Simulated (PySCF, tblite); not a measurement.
# C7H5FO: changes of charge

What do calculations give for the changes of charge of C7H5FO (`O=Cc1ccc(F)cc1`)?

Programs: tblite 0.8.0 and PySCF 2.14.0, with routines of our own; each step states its level. All values are computed. Atoms count from 0.

## 1. The system as given

14 atoms, charge 0, multiplicity 1; geometry from: start built from the parent or by distance geometry.

## 2. Optimising the geometry with GFN2-xTB

What the job is given:

```
{"job": {"kind": "relax", "xc": "GFN2-xTB", "basis": "xTB"}, "charge": 0, "multiplicity": 1}
O      3.221700     0.261500    -0.444300
C      2.281000    -0.533400    -0.183500
C      0.901500    -0.195800    -0.063000
C      0.413700     1.120100    -0.301400
C     -0.924800     1.402100    -0.172500
C     -1.850900     0.421300     0.122600
F     -3.165800     0.713500     0.219200
C     -1.373000    -0.867700     0.353700
C     -0.029600    -1.172200     0.247100
H      2.552400    -1.578800     0.028800
H      1.137700     1.887500    -0.539000
H     -1.331800     2.397300    -0.344700
H     -2.102700    -1.645000     0.610900
H      0.269300    -2.211400     0.421900
```

Run with:

```console
$ OMP_NUM_THREADS=1 python redox_run.py task.json out
```

This one command runs all jobs of the session in turn.

The program printed:

```text
step      E/eV     max force
  0    -715.45841    4.158
  1    -715.53562    4.309
  2    -715.64278    0.757
  3    -715.65563    0.349
  4    -715.66662    0.372
  5    -715.67175    0.306
  6    -715.67450    0.124
  7    -715.67662    0.146
  8    -715.67841    0.147
  9    -715.67939    0.092
 10    -715.67982    0.046
 11    -715.68003    0.048
 12    -715.68018    0.042
 13    -715.68030    0.032
 14    -715.68039    0.032
 15    -715.68047    0.029
 16    -715.68056    0.029
 17    -715.68065    0.025
 18    -715.68072    0.020
 19    -715.68078    0.018
 20    -715.68083    0.018
 21    -715.68087    0.016
 22    -715.68090    0.014
 23    -715.68092    0.012
 24    -715.68094    0.009
```

Along the way:

```csv
step,energy from step 0 (eV),largest force (eV/Å)
0,0.0000,4.1579
1,-0.0772,4.3090
2,-0.1844,0.7567
3,-0.1972,0.3494
4,-0.2082,0.3719
5,-0.2133,0.3065
6,-0.2161,0.1237
7,-0.2182,0.1464
8,-0.2200,0.1468
9,-0.2210,0.0922
10,-0.2214,0.0458
11,-0.2216,0.0481
12,-0.2218,0.0424
13,-0.2219,0.0317
14,-0.2220,0.0315
15,-0.2221,0.0295
16,-0.2222,0.0286
17,-0.2222,0.0250
18,-0.2223,0.0202
19,-0.2224,0.0182
20,-0.2224,0.0176
21,-0.2225,0.0162
22,-0.2225,0.0141
23,-0.2225,0.0124
24,-0.2225,0.0090
```

Close pairs (by a distance rule), those that changed most:

```csv
bond,before (Å),after (Å),change (Å)
O0–C1,1.259,1.204,-0.055
C1–C2,1.425,1.469,+0.044
C2–C3,1.424,1.397,-0.027
C7–H12,1.097,1.079,-0.018
C8–H13,1.095,1.080,-0.015
C2–C8,1.384,1.395,+0.010
C4–H11,1.089,1.079,-0.010
C5–C7,1.394,1.386,-0.008
```

The end geometry stands in the next job.

## 3. Harmonic vibrations with GFN2-xTB

What the job is given:

```
{"job": {"kind": "ir", "xc": "GFN2-xTB", "basis": "xTB"}, "charge": 0, "multiplicity": 1}
O      3.160113     0.287955    -0.449227
C      2.296502    -0.504435    -0.175125
C      0.864940    -0.194097    -0.066665
C      0.420335     1.111135    -0.288502
C     -0.920816     1.419452    -0.191564
C     -1.810850     0.406777     0.130623
F     -3.119473     0.697309     0.229043
C     -1.398720    -0.897319     0.355574
C     -0.053817    -1.192795     0.256030
H      2.536893    -1.568327     0.020633
H      1.149057     1.868086    -0.536530
H     -1.287650     2.419774    -0.359238
H     -2.128295    -1.652424     0.602715
H      0.290426    -2.202038     0.427900
```

The program printed:

```text
mode    cm-1     km/mol
  1      86.3     10.33
  2     156.6      2.28
  3     188.7      8.35
  4     315.0      6.76
  5     364.7      4.13
  6     376.9      0.55
  7     399.4      6.06
  8     477.8      0.92
  9     581.1     20.96
 10     611.9      6.50
 11     664.2      1.74
 12     759.1      3.50
 13     809.4     53.63
 14     868.4      0.45
 15     873.4     63.09
 16     911.6      0.47
 17     925.8      0.02
 18     932.5      0.01
 19    1012.5      3.68
 20    1115.3      1.17
 21    1159.7     36.45
 22    1188.5      0.41
 23    1245.0     27.44
 24    1255.9    249.87
 25    1327.2      8.95
 26    1374.8     29.48
 27    1420.8      0.63
 28    1472.6     19.49
 29    1578.6     29.52
 30    1589.0    157.13
 31    1748.1    349.18
 32    2760.1    124.32
 33    3085.0     12.30
 34    3098.1      0.71
 35    3110.1     10.06
 36    3111.8      5.61
ZPE 256.933  H(298)-E 279.064  G(298)-E 172.809 kJ/mol  S 356.38 J/(mol K)
```

The strongest bands and the atoms that carry them (share of the mass-weighted mode):

```csv
cm⁻¹,km/mol,atoms
809,53.6,"H12 19 %, H13 18 %, H11 15 %, H10 11 %"
873,63.1,"C3 19 %, C4 17 %, C1 16 %, C7 14 %"
1160,36.5,"H12 34 %, H11 23 %, H13 16 %, H10 13 %"
1256,249.9,"C5 28 %, C2 22 %, H13 10 %"
1579,29.5,"C5 27 %, C2 23 %, C7 17 %, C3 16 %"
1589,157.1,"C8 25 %, C4 25 %, C7 15 %, C3 15 %"
1748,349.2,"C1 59 %, O0 39 %"
2760,124.3,H9 94 %
```

## 4. Optimising the geometry at PBE0-D3(BJ)/def2-SVP

The job, as its differences from that of step 3:

```diff
@@ -1,2 +1,2 @@
-{"job": {"kind": "ir", "xc": "GFN2-xTB", "basis": "xTB"}, "charge": 0, "multiplicity": 1}
+{"job": {"xc": "PBE0", "basis": "def2-SVP", "d3": "d3bj", "grid": 1, "kind": "geom"}, "charge": 0, "multiplicity": 1}
 O      3.160113     0.287955    -0.449227
```

The program printed:

```text
step   0  E = -444.00471443  max force = 0.017781
step   1  E = -444.00582693  max force = 0.002708
step   2  E = -444.00584593  max force = 0.000465
step   3  E = -444.00583554  max force = 0.002270
step   4  E = -444.00584839  max force = 0.000530
step   5  E = -444.00585116  max force = 0.000422
optimisation converged
```

Run time: 55 s. Hardware: 1 thread of Intel Xeon Platinum 8488C, shared host; peak memory 0.61 GiB.

Along the way:

```csv
step,energy from step 0 (eV),largest force component (eV/Å)
0,0.0000,0.9143
1,-0.0303,0.1393
2,-0.0308,0.0239
3,-0.0305,0.1167
4,-0.0309,0.0273
5,-0.0309,0.0217
```

Close pairs (by a distance rule), those that changed most:

```csv
bond,before (Å),after (Å),change (Å)
C5–F6,1.344,1.327,-0.017
C8–H13,1.080,1.094,+0.014
C3–H10,1.080,1.093,+0.013
C4–H11,1.079,1.092,+0.013
C1–H9,1.108,1.121,+0.013
C7–H12,1.079,1.091,+0.013
C7–C8,1.381,1.390,+0.010
C4–C5,1.386,1.395,+0.008
```

The final coordinates are the input of the step that follows.

```csv
at the end point,value
point group (found at 0.08 Å tolerance),Cs
"rotational constants (GHz, main isotopes)","5.107, 0.979, 0.822"
dipole moment (D),2.21
```

## 5. Harmonic vibrations (C₇H₅FO): PBE0-D3(BJ)/def2-SVP

What the job is given:

```
{"job": {"xc": "PBE0", "basis": "def2-SVP", "d3": "d3bj", "grid": 2, "kind": "hessian"}, "charge": 0, "multiplicity": 1}
O      3.121185     0.298929    -0.685971
C      2.289952    -0.502347    -0.340062
C      0.862430    -0.189060    -0.128195
C      0.396227     1.118200    -0.324644
C     -0.943145     1.420534    -0.131232
C     -1.810708     0.401166     0.259766
F     -3.093531     0.686083     0.443095
C     -1.374830    -0.904195     0.463189
C     -0.028961    -1.191872     0.266144
H      2.562649    -1.573558    -0.152609
H      1.113287     1.883085    -0.632218
H     -1.336739     2.428329    -0.276191
H     -2.092782    -1.666663     0.769733
H      0.338807    -2.210872     0.419338
```

The program printed:

```text
coarse grid: 12880 points
cycle   1  E = -443.7837495715  dE =  1.605e+00  |g| = 8.554e-01  |ddm| = 4.612e+00
cycle   2  E = -443.3143704744  dE =  4.694e-01  |g| = 1.731e+00  |ddm| = 3.614e+00
cycle   3  E = -443.9272401265  dE = -6.129e-01  |g| = 1.926e-01  |ddm| = 2.870e+00
cycle   4  E = -443.9337062165  dE = -6.466e-03  |g| = 9.082e-02  |ddm| = 3.072e-01
cycle   5  E = -443.9352303156  dE = -1.524e-03  |g| = 3.020e-02  |ddm| = 1.104e-01
cycle   6  E = -443.9354769387  dE = -2.466e-04  |g| = 7.319e-03  |ddm| = 4.049e-02
cycle   7  E = -443.9354892731  dE = -1.233e-05  |g| = 2.574e-03  |ddm| = 1.058e-02
cycle   8  E = -443.9354908034  dE = -1.530e-06  |g| = 7.397e-04  |ddm| = 3.956e-03
final grid: 128128 points
cycle   9  E = -444.0058582273  dE = -1.396e-05  |g| = 1.146e-02  |ddm| = 3.878e-02
cycle  10  E = -444.0057885376  dE =  6.969e-05  |g| = 2.196e-02  |ddm| = 3.844e-02
cycle  11  E = -444.0058856509  dE = -9.711e-05  |g| = 2.199e-03  |ddm| = 2.690e-02
cycle  12  E = -444.0058867192  dE = -1.068e-06  |g| = 4.072e-04  |ddm| = 2.598e-03
cycle  13  E = -444.0058867499  dE = -3.069e-08  |g| = 1.078e-04  |ddm| = 5.151e-04
cycle  14  E = -444.0058867523  dE = -2.335e-09  |g| = 4.065e-05  |ddm| = 1.756e-04
cycle  15  E = -444.0058867527  dE = -4.125e-10  |g| = 1.287e-05  |ddm| = 5.789e-05
cycle  16  E = -444.0058867527  dE = -4.218e-11  |g| = 2.940e-06  |ddm| = 1.776e-05
converged SCF energy = -444.0058867527

mode    cm-1
  1     104.4
  2     199.3
  3     200.0
  4     343.3
  5     392.8
  6     430.0
  7     435.4
  8     528.1
  9     615.7
 10     647.3
 11     731.2
 12     797.6
 13     842.4
 14     864.2
 15     887.6
 16     976.5
 17    1008.6
 18    1024.0
 19    1043.8
 20    1104.9
 21    1155.2
 22    1240.5
 23    1291.1
 24    1321.4
 25    1395.7
 26    1430.6
 27    1470.2
 28    1567.8
 29    1673.8
 30    1698.8
 31    1858.6
 32    2916.5
 33    3201.9
 34    3224.6
 35    3239.0
 36    3240.1
ZPE 269.775  H(298)-E 290.713  G(298)-E 186.673 kJ/mol  S 348.95 J/(mol K)
```

Run time: 8.5 min. Hardware: 1 thread of Intel Xeon Platinum 8488C, shared host; peak memory 2.2 GiB.

Zero-point energy 269.77 kJ/mol (xTB gave 256.93).

## 6. Single point (C₇H₅FO): wB97X-D3(BJ)/ma-def2-TZVP

Geometry: PBE0-D3(BJ)/def2-SVP.

The job, as its differences from that of step 5:

```diff
@@ -1,2 +1,2 @@
-{"job": {"xc": "PBE0", "basis": "def2-SVP", "d3": "d3bj", "grid": 2, "kind": "hessian"}, "charge": 0, "multiplicity": 1}
+{"job": {"kind": "sp", "xc": "wB97X", "basis": "ma-def2-TZVP", "d3": "d3bj", "grid": 2}, "charge": 0, "multiplicity": 1}
 O      3.121185     0.298929    -0.685971
```

The program printed:

```text
coarse grid: 12880 points
cycle   1  E = -444.9546929346  dE =  2.122e+00  |g| = 9.401e-01  |ddm| = 3.949e+00
cycle   2  E = -444.8293049914  dE =  1.254e-01  |g| = 1.339e+00  |ddm| = 2.852e+00
cycle   3  E = -445.1377334743  dE = -3.084e-01  |g| = 9.721e-02  |ddm| = 1.836e+00
cycle   4  E = -445.1392670425  dE = -1.534e-03  |g| = 6.639e-02  |ddm| = 2.164e-01
cycle   5  E = -445.1401676176  dE = -9.006e-04  |g| = 1.354e-02  |ddm| = 1.020e-01
cycle   6  E = -445.1402322473  dE = -6.463e-05  |g| = 5.223e-03  |ddm| = 3.895e-02
cycle   7  E = -445.1402449377  dE = -1.269e-05  |g| = 1.906e-03  |ddm| = 1.784e-02
cycle   8  E = -445.1402479184  dE = -2.981e-06  |g| = 7.330e-04  |ddm| = 1.114e-02
final grid: 128128 points
cycle   9  E = -445.1249247233  dE = -6.347e-05  |g| = 6.247e-03  |ddm| = 1.359e-01
cycle  10  E = -445.1249230231  dE =  1.700e-06  |g| = 7.113e-03  |ddm| = 1.581e-02
cycle  11  E = -445.1249305879  dE = -7.565e-06  |g| = 7.724e-04  |ddm| = 5.503e-03
cycle  12  E = -445.1249306816  dE = -9.372e-08  |g| = 3.593e-04  |ddm| = 1.363e-03
cycle  13  E = -445.1249307061  dE = -2.444e-08  |g| = 7.526e-05  |ddm| = 6.307e-04
cycle  14  E = -445.1249307078  dE = -1.729e-09  |g| = 2.786e-05  |ddm| = 1.473e-04
converged SCF energy = -445.1249307078
```

Run time: 43 s. Hardware: 1 thread of Intel Xeon Platinum 8488C, shared host; peak memory 1.5 GiB.

Orbitals, density, ELF and potential are computed afterwards from the orbital file.

Frontier orbitals at wB97X/ma-def2-TZVP, with the share of their density that lies nearest to each atom:

```csv
orbital,energy (eV),lies on
HOMO,-9.81,C2 27 %; C5 21 %; C7 11 %
LUMO,0.09,C1 21 %; O0 17 %; C5 15 %
```

ELF in a plane through or near 14 of the atoms.

Ten even steps from ' ' (0.00) to '@' (1.00):
```
                                                        
                                                        
                                                        
                    --####--      ++##++..              
                  ..%%@@@@%%::  ==@@@@@@%%              
          ::**==    %%@@@@@@==..**@@@@@@%%              
        --@@@@@@**  --@@@@++++##++%%@@%%..              
        --@@@@@@@@..  ==::@@::%%====++::  ..::..        
          **@@@@@@--::**%%--==##--**%%::::####--        
            --====**%%::--++::  --++::==##**%%++..      
      ::==++**++::##%%::==++::  --==::==##==%%++..      
    ..++%%@@++++**..::**%%--++##--##%%::--####==        
      ==##%%++%%##..  ++::%%::%%==--++..  ::--..        
      ..++##%%%%##  --@@@@++++##==##@@##                
          ::==++..  ##@@@@%%--..**@@@@@@##              
            ....    ##@@@@##..  ++@@@@@@%%              
                    ::####..    ..**%%**..              
                                                        
                                                        
                                                        
```
The map spans 11.6 Å across and 9.5 Å up, centred on the molecule. Atoms in the plane (x, y in Å): O0 (-3.1, -1.0), C1 (-2.4, 0.0), C2 (-0.9, 0.0), C3 (-0.2, -1.2), C4 (1.2, -1.2), C5 (1.9, 0.0), F6 (3.2, 0.0), C7 (1.2, 1.2), C8 (-0.2, 1.2), H9 (-2.8, 1.0), H10 (-0.8, -2.1), H11 (1.8, -2.2), H12 (1.8, 2.1), H13 (-0.7, 2.2).

On the surface of density 0.002 e/bohr³ the electrostatic potential runs from -1.55 V near O0 to 1.35 V near H13.

## 7. Single point (C7H5FO+ (doublet)): wB97X-D3(BJ)/ma-def2-TZVP

Geometry: PBE0-D3(BJ)/def2-SVP, that of another charge or spin state.

The job, as its differences from that of step 6:

```diff
@@ -1,2 +1,2 @@
-{"job": {"kind": "sp", "xc": "wB97X", "basis": "ma-def2-TZVP", "d3": "d3bj", "grid": 2}, "charge": 0, "multiplicity": 1}
+{"job": {"kind": "sp", "xc": "wB97X", "basis": "ma-def2-TZVP", "d3": "d3bj", "grid": 2}, "charge": 1, "multiplicity": 2}
 O      3.121185     0.298929    -0.685971
```

The program printed:

```text
final grid: 128128 points
cycle   1  E = -444.7722271100  dE = -1.523e-10  |g| = 7.925e-06  |ddm| = 1.921e-05
converged SCF energy = -444.7722271100
```

Run time: 5.5 min. Hardware: 1 thread of Intel Xeon Platinum 8488C, shared host; peak memory 1.8 GiB.

## 8. Optimising the geometry with GFN2-xTB

This step treats C7H5FO+ (doublet), labelled `O=C[C]1C=CC(=[F+])C=C1` (the label fixes atoms and charge, not where charge and spin sit).

What the job is given:

```
{"job": {"kind": "relax", "xc": "GFN2-xTB", "basis": "xTB"}, "charge": 1, "multiplicity": 2}
O      3.137400     0.292800    -0.691300
C      2.279200    -0.493700    -0.363100
C      0.879900    -0.196700    -0.125000
C      0.393700     1.132800    -0.345200
C     -0.946400     1.416700    -0.119900
C     -1.821700     0.399400     0.251000
F     -3.093100     0.691900     0.432100
C     -1.363400    -0.895200     0.468200
C     -0.020000    -1.198700     0.264900
H      2.553300    -1.576200    -0.147300
H      1.106400     1.879100    -0.639100
H     -1.345200     2.421600    -0.276300
H     -2.104000    -1.664300     0.786300
H      0.346200    -2.212800     0.410500
```

The program printed:

```text
step      E/eV     max force
  0    -701.32275    1.866
  1    -701.36811    2.252
  2    -701.40436    0.410
  3    -701.41243    0.244
  4    -701.41822    0.183
  5    -701.42203    0.131
  6    -701.42365    0.119
  7    -701.42550    0.111
  8    -701.42664    0.116
  9    -701.42727    0.062
 10    -701.42752    0.035
 11    -701.42772    0.036
 12    -701.42794    0.052
 13    -701.42818    0.058
 14    -701.42842    0.058
 15    -701.42867    0.049
 16    -701.42891    0.038
 17    -701.42916    0.044
 18    -701.42937    0.043
 19    -701.42954    0.036
 20    -701.42971    0.031
 21    -701.42990    0.033
 22    -701.43011    0.037
 23    -701.43040    0.050
 24    -701.43087    0.078
 25    -701.43160    0.109
 26    -701.43281    0.112
 27    -701.43472    0.101
 28    -701.43617    0.094
 29    -701.43743    0.116
 30    -701.43862    0.124
 31    -701.43996    0.102
 32    -701.44115    0.085
 33    -701.44213    0.079
 34    -701.44272    0.072
 35    -701.44379    0.083
 36    -701.44478    0.078
 37    -701.44566    0.090
 38    -701.44644    0.083
 39    -701.44741    0.084
 40    -701.44851    0.097
 41    -701.44961    0.083
 42    -701.45059    0.070
 43    -701.45155    0.088
 44    -701.45266    0.100
 45    -701.45385    0.107
 46    -701.45428    0.262
 47    -701.45522    0.220
 48    -701.45599    0.097
 49    -701.45706    0.057
 50    -701.45769    0.080
 51    -701.45805    0.048
 52    -701.45826    0.036
 53    -701.45843    0.032
 54    -701.45861    0.033
 55    -701.45879    0.042
 56    -701.45895    0.034
 57    -701.45907    0.024
 58    -701.45914    0.019
 59    -701.45918    0.013
 60    -701.45919    0.010
```

Relaxation path: (not every step is listed)

```csv
step,energy from step 0 (eV),largest force (eV/Å)
0,0.0000,1.8659
1,-0.0454,2.2517
2,-0.0816,0.4101
3,-0.0897,0.2442
4,-0.0955,0.1827
5,-0.0993,0.1307
6,-0.1009,0.1185
7,-0.1028,0.1108
8,-0.1039,0.1158
12,-0.1052,0.0524
16,-0.1062,0.0381
20,-0.1070,0.0313
24,-0.1081,0.0783
28,-0.1134,0.0943
32,-0.1184,0.0855
36,-0.1220,0.0784
40,-0.1258,0.0973
44,-0.1299,0.1003
48,-0.1332,0.0974
52,-0.1355,0.0355
55,-0.1360,0.0420
56,-0.1362,0.0341
57,-0.1363,0.0244
58,-0.1364,0.0186
59,-0.1364,0.0130
60,-0.1364,0.0097
```

Close pairs (by a distance rule), those that changed most:

```csv
bond,before (Å),after (Å),change (Å)
C7–H12,1.114,1.080,-0.034
O0–C1,1.209,1.182,-0.028
C2–C3,1.433,1.409,-0.024
C1–C2,1.450,1.474,+0.024
C7–C8,1.392,1.376,-0.016
C1–H9,1.137,1.121,-0.016
C3–C4,1.388,1.374,-0.014
C4–C5,1.392,1.405,+0.013
```

The next job starts from the end point, and lists it.

## 9. Harmonic vibrations with GFN2-xTB

What the job is given:

```
{"job": {"kind": "ir", "xc": "GFN2-xTB", "basis": "xTB"}, "charge": 1, "multiplicity": 2}
O      3.196775     0.313019    -0.264046
C      2.291086    -0.445370    -0.293165
C      0.846254    -0.199186    -0.137750
C      0.383023     1.096916    -0.436980
C     -0.932043     1.401228    -0.181092
C     -1.802384     0.398430     0.278725
F     -3.068692     0.685653     0.453671
C     -1.358265    -0.907033     0.524266
C     -0.038400    -1.207839     0.277253
H      2.457430    -1.528020    -0.533781
H      1.075473     1.848251    -0.786752
H     -1.298357     2.413577    -0.293512
H     -2.059897    -1.655011     0.862388
H      0.310482    -2.217802     0.436586
```

The program printed:

```text
mode    cm-1     km/mol
  1      67.5     13.86
  2     120.0      6.26
  3     210.8      3.66
  4     284.6     18.93
  5     348.6      0.64
  6     373.4      3.69
  7     394.6      4.49
  8     453.5      5.49
  9     537.6      5.50
 10     565.2      6.57
 11     658.5      3.64
 12     710.0     22.46
 13     765.7      7.07
 14     815.3     61.47
 15     843.7      4.15
 16     861.1     33.33
 17     902.8      1.40
 18     911.7      4.49
 19     982.0      7.41
 20    1098.6     16.75
 21    1125.2      8.08
 22    1142.3     21.63
 23    1166.8      1.33
 24    1216.5     12.15
 25    1265.7    185.75
 26    1316.6     25.47
 27    1382.4      8.29
 28    1411.2    112.00
 29    1433.2     79.14
 30    1529.9    327.24
 31    1809.6    370.10
 32    2593.0    124.42
 33    3061.0     60.11
 34    3084.3      5.58
 35    3096.3     18.16
 36    3105.0     21.79
ZPE 249.087  H(298)-E 272.031  G(298)-E 162.607 kJ/mol  S 367.01 J/(mol K)
```

The strongest bands and the atoms that carry them (share of the mass-weighted mode):

```csv
cm⁻¹,km/mol,atoms
815,61.5,"H11 26 %, H10 15 %, C5 10 %, H9 10 %"
1266,185.8,"C5 32 %, H13 17 %, F6 13 %"
1411,112.0,"C8 23 %, C4 21 %, C5 16 %"
1433,79.1,"C7 28 %, C5 24 %, C2 18 %, C8 10 %"
1530,327.2,"C4 27 %, C7 23 %, C8 22 %, C3 15 %"
1810,370.1,"C1 56 %, O0 42 %"
2593,124.4,H9 94 %
3061,60.1,H11 91 %
```

## 10. Geometry optimisation at PBE0-D3(BJ)/def2-SVP

This step treats C₇H₅FO+ (doublet), labelled `O=C[C]1C=CC(=[F+])C=C1` (the label fixes atoms and charge, not where charge and spin sit).

The job, as its differences from that of step 9:

```diff
@@ -1,2 +1,2 @@
-{"job": {"kind": "ir", "xc": "GFN2-xTB", "basis": "xTB"}, "charge": 1, "multiplicity": 2}
+{"job": {"xc": "PBE0", "basis": "def2-SVP", "d3": "d3bj", "grid": 1, "kind": "geom"}, "charge": 1, "multiplicity": 2}
 O      3.196775     0.313019    -0.264046
```

The program printed:

```text
step   0  E = -443.65581685  max force = 0.026926
step   1  E = -443.66011605  max force = 0.009363
step   2  E = -443.66175747  max force = 0.006782
step   3  E = -443.66261990  max force = 0.010645
step   4  E = -443.66380477  max force = 0.006520
step   5  E = -443.66415251  max force = 0.004968
step   6  E = -443.66445674  max force = 0.001805
step   7  E = -443.66449286  max force = 0.001018
step   8  E = -443.66449280  max force = 0.001055
step   9  E = -443.66450458  max force = 0.000771
step  10  E = -443.66450961  max force = 0.000558
step  11  E = -443.66451770  max force = 0.000515
step  12  E = -443.66452304  max force = 0.000542
step  13  E = -443.66452446  max force = 0.000368
optimisation converged
```

Wall time 3.8 min (1 thread of Intel Xeon Platinum 8488C, shared host); peak memory 0.69 GiB.

Relaxation path:

```csv
step,energy from step 0 (eV),largest force component (eV/Å)
0,0.0000,1.3846
1,-0.1170,0.4815
2,-0.1617,0.3487
3,-0.1851,0.5474
4,-0.2174,0.3353
5,-0.2268,0.2555
6,-0.2351,0.0928
7,-0.2361,0.0523
8,-0.2361,0.0543
9,-0.2364,0.0396
10,-0.2365,0.0287
11,-0.2368,0.0265
12,-0.2369,0.0279
13,-0.2369,0.0189
```

Close pairs (by a distance rule), those that changed most:

```csv
bond,before (Å),after (Å),change (Å)
O0–C1,1.182,1.208,+0.026
C5–C7,1.401,1.424,+0.024
C2–C3,1.409,1.431,+0.023
C5–F6,1.310,1.288,-0.023
C2–C8,1.404,1.419,+0.014
C7–H12,1.080,1.093,+0.013
C3–H10,1.080,1.093,+0.013
C8–H13,1.080,1.093,+0.013
```

The next job starts from the end point, and lists it.

```csv
at the end point,value
point group (found at 0.08 Å tolerance),C1
"rotational constants (GHz, main isotopes)","4.848, 1.014, 0.841"
⟨S²⟩,0.783
```

(Continued in part 2 of 3.)
